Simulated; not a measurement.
# Cs2HC: the cost of one run

Program: an electronic-structure code. Level of theory: DFT PBE, scalar-relativistic, plane waves, PAW. These are calculated values, not measurements.

4 further runs of the same task are left out: 1 that didn't finish, 3 set aside as unsound or not needed.

## (1) Starting point

The structure is orthorhombic, space group Cmme (No. 67). The conventional cell has a = 7.652 Å, b = 7.980 Å, c = 20.826 Å, α = 90.00°, β = 90.00°, γ = 90.00°.

Structure file:

```cif
data_structure
_symmetry_space_group_name_H-M 'Cmme'
_symmetry_Int_Tables_number 67
_cell_length_a 7.6524
_cell_length_b 7.9795
_cell_length_c 20.8262
_cell_angle_alpha 90.000
_cell_angle_beta 90.000
_cell_angle_gamma 90.000
_cell_volume 1271.69
loop_
_atom_site_label
_atom_site_type_symbol
_atom_site_symmetry_multiplicity
_atom_site_Wyckoff_symbol
_atom_site_fract_x
_atom_site_fract_y
_atom_site_fract_z
_atom_site_occupancy
Cs1 Cs 4 g 0.00000 0.75000 0.40814 1
```

Miller indices refer to the conventional cell of the relaxed bulk, I4/mmm (No. 139): a = 5.411 Å, b = 5.411 Å, c = 7.980 Å, α = 90.00°, β = 90.00°, γ = 90.00°.

This (110) slab, 3.8 Å thick as cut, with 17 Å of vacuum; its outer planes are Cs (top) and Cs (bottom), was relaxed beforehand with its lower half held: -11341.2789 eV, work function 2.09 eV.

## (2) Start: CH, top (Cs)

File input.yaml:

```yaml
crystal:
  lattice:
    - [5.5279055559, 0.0, 0.0]
    - [0.231277572, 5.5230653192, 0.0]
    - [0.0, 0.0, 23.9261768948]
  atoms:
    - { symbol: Cs, position: [0.5, 0.5, 0.3552594315] }
    - { symbol: Cs, position: [0.0, 0.0, 0.5151753641] }
    - { symbol: C, position: [0.0, 0.0, 0.6489200912] }
    - { symbol: H, position: [0.0, 0.0, 0.6948948412] }
basis:
  ecutwfc: 420
kpoints:
  mp_grid: { grid: [5, 5, 1] }
hamiltonian:
  xc: pbe
scf:
  occupations: { method: gaussian, width: 0.1 }
output:
  forces: true
  eigenvalues: true
  write_density: true
  write_potential: true
  elf: true
  volumetric_format: npy
relax:
  adjacent_minimum: "off"
  f_tol: 0.03
  max_steps: 70
  constraints: [{ sites: [0] }]
efield:
  axis: 3
  dipole_correction: true
  ramp_width: 0.04
```

The run is started by

```
> dft run input.yaml --threads 1 --pin off --max-ram 3072MiB --backend cpu --events-out ev --progress --plain --runs-dir out
```

What time and memory should one allow on 1 thread of an Arm CPU, shared host?

About 1.8 min, with a peak of 0.72 GiB.
